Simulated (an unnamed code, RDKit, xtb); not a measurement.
# CH6BrNOSi2: ranking a sample of isomers, part 2 of 2

A sample of isomers of CH6BrNOSi2 is drawn. Aim: find which of them has the lowest free energy at 298.15 K, then its properties. The sample is small against all isomers, and the most stable one of this formula need not be in it.

xtb, the unnamed code and PySCF; isolated molecules. The steps go on from the part before.

**7. Are they minima? Harmonic frequencies**

The lowest few in one piece go on as finalists. In this search the thermal terms come from GFN2-xTB at its own nearest minimum. The first, c213b:

start.xyz reads:

```xyz
12
c213b
C     -1.177564    -0.255138     0.363337
Br     2.844305    -0.392796    -0.848457
N     -0.444978    -0.224109    -0.810755
O     -2.041282     0.560263     0.610971
Si    -0.885211     1.171298    -1.862266
Si     0.856221    -1.354204    -1.154712
H     -0.917942    -1.089560     1.058852
H     -0.623467     2.455576    -1.165007
H      0.031825     1.025431    -3.029354
H     -2.297487     1.056772    -2.307622
H      0.724278    -2.485960    -0.202122
H      0.781129    -1.781249    -2.572371
```

Run with:

```sh
$ xtb start.xyz --gfn 2 --ohess tight
```

Output, shortened:

```text
* xtb version 6.7.1
[...]
          :  # basis functions                  48          :
[...]
          :  # electrons                        36          :
[...]
          :  Hamiltonian                  GFN2-xTB          :
[...]
          :  net charge                          0          :
          :  unpaired electrons                  0          :
[...]
   *** convergence criteria satisfied after 16 iterations ***
[...]
   *** GEOMETRY OPTIMIZATION CONVERGED AFTER 31 ITERATIONS ***
[...]
   *** convergence criteria satisfied after 3 iterations ***
[...]
         ::                     SUMMARY                     ::
         :::::::::::::::::::::::::::::::::::::::::::::::::::::
         :: total energy             -19.849355756872 Eh    ::
         :: gradient norm              0.000070992241 Eh/a0 ::
         :: HOMO-LUMO gap              4.842241716320 eV    ::
         ::.................................................::
         :: SCC energy               -20.011259990827 Eh    ::
         :: -> isotropic ES            0.071256403729 Eh    ::
         :: -> anisotropic ES         -0.009499217571 Eh    ::
         :: -> anisotropic XC         -0.027225257574 Eh    ::
         :: -> dispersion             -0.011264501296 Eh    ::
         :: repulsion energy           0.161904233955 Eh    ::
         :: add. restraining           0.000000000000 Eh    ::
         :: total charge              -0.000000000000 e     ::
         :::::::::::::::::::::::::::::::::::::::::::::::::::::
[...]
        18        2.0000           -0.4264785             -11.6051 (HOMO)
        19                         -0.2485294              -6.7628 (LUMO)
[...]
molecular dipole:
                 x           y           z       tot (Debye)
 q only:        0.532      -0.347      -0.905
   full:       -1.204      -1.347      -0.394       4.699
molecular quadrupole (traceless):
[...]
          | TOTAL ENERGY              -19.849355756880 Eh   |
          | TOTAL ENTHALPY            -19.771200163847 Eh   |
          | TOTAL FREE ENERGY         -19.816150739550 Eh   |
          | GRADIENT NORM               0.000070979124 Eh/α |
[...]
```

**8. Zero-point energy and free-energy terms**

As xtb prints them, at 298.15 K, with its own treatment of low modes:

| label | SMILES | spin | lowest mode (cm⁻¹) | zero-point (kcal/mol) | G − E (kcal/mol) |
| --- | --- | --- | --- | --- | --- |
| c213b | O=CN([SiH3])[SiH2]Br | singlet | 35 | 42.8 | 20.8 |
| c256c | O=C[Si@@H](Br)N[SiH3] | singlet | 42 | 42.8 | 20.3 |
| c052a | O=C[SiH2]N[SiH2]Br | singlet | 70 | 43.4 | 21.4 |

**9. Energies at the top level**

Each finalist gets a single point at CCSD(T)/def2-SVP + MP2/def2-TZVPP - MP2/def2-SVP.

c213b, CCSD(T)/def2-SVP:

input.yaml reads:

```yaml
crystal:
  periodic: [false, false, false]
  atoms:
    - {symbol: C, position_ang: [-1.177564, -0.255138, 0.363337]}
    - {symbol: Br, position_ang: [2.844305, -0.392796, -0.848457]}
    - {symbol: "N", position_ang: [-0.444978, -0.224109, -0.810755]}
    - {symbol: O, position_ang: [-2.041282, 0.560263, 0.610971]}
    - {symbol: Si, position_ang: [-0.885211, 1.171298, -1.862266]}
    - {symbol: Si, position_ang: [0.856221, -1.354204, -1.154712]}
    - {symbol: H, position_ang: [-0.917942, -1.089560, 1.058852]}
    - {symbol: H, position_ang: [-0.623467, 2.455576, -1.165007]}
    - {symbol: H, position_ang: [0.031825, 1.025431, -3.029354]}
    - {symbol: H, position_ang: [-2.297487, 1.056772, -2.307622]}
    - {symbol: H, position_ang: [0.724278, -2.485960, -0.202122]}
    - {symbol: H, position_ang: [0.781129, -1.781249, -2.572371]}
basis:
  gaussian:
    orbitals: def2-SVP
correlation:
  method: ccsd_t
  frozen_orbitals: {Si: 5, C: 1, Br: 9, O: 1, H: 0, "N": 1}
```

Run with:

```sh
$ dft run input.yaml --threads 2 --pin off --max-ram 5220MiB --events-out events.jsonl --progress --plain --runs-dir runs
```

Output, shortened:

```text
Warning: RAYON_NUM_THREADS=2 ignored (pool sized by the plan → 2); use --threads N
Functional definition: HF
  name "HF"
[...]
1361 factors; integrals over basis functions are off by at most 1.2e-3 eV
[...]
mean field -90353.51452023 eV, -3320.4304148065 hartree, gradient 1.2e-6 eV, S^2 0.000000; 0 other end points of the search recorded, 0 dependent functions left out
22 core orbitals not correlated: weight in the atoms' cores, before any rotation towards them, 1.000 or more for the frozen orbitals, at most 0.000 for the correlated occupied ones
reference -90353.51452023 eV, -3320.4304148065 hartree; 23, 23 occupied and 95, 95 virtual orbitals, 1361 factors
second order -24.51353111 eV of doubles, -0.00000000 eV of singles
cycle   1  -24.92987025 eV  change   -4.2e-1 eV  update   1.3e-1
[...]
cycle   9  -25.81804146 eV  change   -2.2e-5 eV  update   3.2e-5
perturbative correction -0.76942115 eV, -0.0282757058 hartree
Total energy: -90380.10198284 eV, -3321.4074860359 hartree
```

Wall time 14 s (2 threads of Intel Xeon 6975P-C (Granite Rapids), shared host); peak memory 1 GiB.

**10. c213b at MP2/def2-TZVPP**

input.yaml, as its differences from that of step 9:

```diff
@@ -16,6 +16,3 @@
 basis:
-  gaussian:
-    orbitals: def2-SVP
-correlation:
-  method: ccsd_t
-  frozen_orbitals: {Si: 5, C: 1, Br: 9, O: 1, H: 0, "N": 1}
+  gaussian: {orbitals: def2-TZVPP}
+correlation: {method: mp2, frozen_orbitals: {Si: 5, C: 1, Br: 9, O: 1, H: 0, "N": 1}}
```

Run with:

```sh
$ dft run input.yaml --threads 2 --pin off --max-ram 5220MiB --events-out events.jsonl --progress --plain --runs-dir runs
```

Output:

```text
Warning: RAYON_NUM_THREADS=2 ignored (pool sized by the plan → 2); use --threads N
Functional definition: HF
  name "HF"
  exchange = exact_x
  correlation = 0
1861 factors; integrals over basis functions are off by at most 1.2e-3 eV
mean field evaluation 1: about -90368.2651 eV, gradient 4.3e1 eV
mean field evaluation 2: about -90368.6399 eV, gradient 4.4e1 eV
mean field evaluation 4: about -90373.1515 eV, gradient 5.1e0 eV
mean field evaluation 8: about -90373.2596 eV, gradient 5.6e-1 eV
mean field evaluation 16: about -90373.2619 eV, gradient 7.7e-6 eV
mean field -90373.26187830 eV, -3321.1561168304 hartree, gradient 7.7e-6 eV, S^2 0.000000; 0 other end points of the search recorded, 0 dependent functions left out
22 core orbitals not correlated: weight in the atoms' cores, before any rotation towards them, 1.000 or more for the frozen orbitals, at most 0.000 for the correlated occupied ones
reference -90373.26187830 eV, -3321.1561168304 hartree; 23, 23 occupied and 264, 264 virtual orbitals, 1861 factors
second order -30.29087656 eV of doubles, -0.00000000 eV of singles
Total energy: -90403.55275486 eV, -3322.2692860121 hartree
```

Wall time 9.6 s (2 threads of Intel Xeon 6975P-C (Granite Rapids), shared host); peak memory 1 GiB.

**11. c256c at CCSD(T)/def2-SVP**

input.yaml reads:

```yaml
crystal:
  periodic: [false, false, false]
  atoms:
    - {symbol: C, position_ang: [0.810692, -1.670074, -0.708831]}
    - {symbol: Br, position_ang: [1.305760, -0.264895, -3.621911]}
    - {symbol: N, position_ang: [-0.344347, 0.956050, -0.946421]}
    - {symbol: O, position_ang: [-0.263828, -1.948210, -0.215446]}
    - {symbol: Si, position_ang: [1.062230, 0.100747, -1.412649]}
    - {symbol: Si, position_ang: [-1.984533, 0.389277, -0.594439]}
    - {symbol: H, position_ang: [1.612376, -2.456491, -0.794105]}
    - {symbol: H, position_ang: [2.306613, 0.790370, -0.977661]}
    - {symbol: H, position_ang: [-0.271754, 1.971293, -0.992660]}
    - {symbol: H, position_ang: [-2.412890, -0.675194, -1.541226]}
    - {symbol: H, position_ang: [-2.842347, 1.596881, -0.805625]}
    - {symbol: H, position_ang: [-2.164264, -0.056642, 0.814687]}
basis:
  gaussian:
    orbitals: def2-SVP
correlation:
  method: ccsd_t
  frozen_orbitals: {Si: 5, C: 1, Br: 9, O: 1, H: 0, "N": 1}
```

Run with:

```sh
$ dft run input.yaml --threads 2 --pin off --max-ram 5220MiB --events-out events.jsonl --progress --plain --runs-dir runs
```

Output, shortened:

```text
Warning: RAYON_NUM_THREADS=2 ignored (pool sized by the plan → 2); use --threads N
Functional definition: HF
  name "HF"
[...]
1363 factors; integrals over basis functions are off by at most 1.3e-3 eV
[...]
mean field -90352.87453650 eV, -3320.4068958385 hartree, gradient 1.6e-6 eV, S^2 0.000000; 0 other end points of the search recorded, 0 dependent functions left out
22 core orbitals not correlated: weight in the atoms' cores, before any rotation towards them, 1.000 or more for the frozen orbitals, at most 0.000 for the correlated occupied ones
reference -90352.87453650 eV, -3320.4068958385 hartree; 23, 23 occupied and 95, 95 virtual orbitals, 1363 factors
second order -24.49584268 eV of doubles, -0.00000000 eV of singles
cycle   1  -24.98686090 eV  change   -4.9e-1 eV  update   1.2e-1
[...]
cycle   9  -25.84938293 eV  change   -3.8e-5 eV  update   4.4e-5
perturbative correction -0.74864653 eV, -0.0275122525 hartree
Total energy: -90379.47256596 eV, -3321.3843553924 hartree
```

Run time: 16 s. Hardware: 2 threads of Intel Xeon 6975P-C (Granite Rapids), shared host; peak memory 1 GiB.

**12. Free energies and the winner**

Energies in kcal/mol from c213b; G adds the thermal terms to the CCSD(T)/def2-SVP + MP2/def2-TZVPP - MP2/def2-SVP energy. The columns left of the relaxed level are at the tight-binding geometries.

| label | SMILES | spin | GFN2-xTB | HF/STO-3G | r2SCAN-D4/def2-SVP | r2SCAN-D4/def2-SVP, relaxed | HF/def2-SVP | MP2/def2-SVP | CCSD(T)/def2-SVP + MP2/def2-TZVPP - MP2/def2-SVP | G | share at equilibrium | T1 |
| --- | --- | --- | --- | --- | --- | --- | --- | --- | --- | --- | --- | --- |
| c213b | O=CN([SiH3])[SiH2]Br | singlet | 0.0 | 0.0 | 0.0 | 0.0 | 0.0 | 0.0 | 0.0 | 0.0 | 100.0 % | 0.013 |
| c256c | O=C[Si@@H](Br)N[SiH3] | singlet | 38.3 | 7.4 | 13.3 | 15.0 | 14.8 | 15.2 | 11.3 | 10.8 | < 0.1 % | 0.012 |
| c052a | O=C[SiH2]N[SiH2]Br | singlet | 31.5 | 10.3 | 13.9 | 15.3 | 15.0 | 16.1 | 11.2 | 11.7 | < 0.1 % | 0.012 |

Lowest found: c213b, `O=CN([SiH3])[SiH2]Br`, a singlet. Bond lengths: C1–N3 1.384 Å, C1–O4 1.213 Å, N3–Si5 1.802 Å, Br2–Si6 2.229 Å, N3–Si6 1.757 Å, C1–H7 1.117 Å, Si5–H8 1.485 Å, Si5–H9 1.491 Å, Si5–H10 1.485 Å, Si6–H11 1.485 Å, Si6–H12 1.482 Å. Some angles: C1–N3–Si5 112.5°, C1–N3–Si6 122.9°, Si5–N3–Si6 124.4°, N3–C1–O4 122.3°, Br2–Si6–N3 110.9°, N3–C1–H7 115.0°, O4–C1–H7 122.7°, N3–Si5–H8 110.7°, N3–Si5–H9 103.3°, N3–Si5–H10 110.3°.

```xyz
12

C    -1.1776   -0.2551    0.3633
Br    2.8443   -0.3928   -0.8485
N    -0.4450   -0.2241   -0.8108
O    -2.0413    0.5603    0.6110
Si   -0.8852    1.1713   -1.8623
Si    0.8562   -1.3542   -1.1547
H    -0.9179   -1.0896    1.0589
H    -0.6235    2.4556   -1.1650
H     0.0318    1.0254   -3.0294
H    -2.2975    1.0568   -2.3076
H     0.7243   -2.4860   -0.2021
H     0.7811   -1.7812   -2.5724
```

**13. Summary of results**

This closing draws on all 2 parts.

| quantity | value |
| --- | --- |
| lowest structure found | O=CN([SiH3])[SiH2]Br, singlet |
| next finalist | O=C[Si@@H](Br)N[SiH3], singlet, 10.8 kcal/mol higher in G |
| share at equilibrium, among the finalists | 100.0 % |
| funnel | 10 starts, 8 minima at GFN2-xTB, 7 screening runs, 3 relaxed, 3 ranked |

What this shows: The search ends on `O=CN([SiH3])[SiH2]Br`. The margin of 10.8 kcal/mol over the next finalist is beyond the usual error of the last level; it says nothing of structures that weren't ranked. GFN2-xTB, HF/STO-3G, r2SCAN-D4/def2-SVP, r2SCAN-D4/def2-SVP, relaxed, HF/def2-SVP and MP2/def2-SVP already put its bonding pattern lowest among the structures in one piece. One minimum inside the window was never screened. Lowest found is not proven lowest: the search is finite, and each finalist counts with one conformer. Only 3 drawn patterns were tried, so whole families of isomers are missing, and the result ranks this sample alone. The lowest isomer need not be the one that is made and kept in a bottle, which depends on barriers.
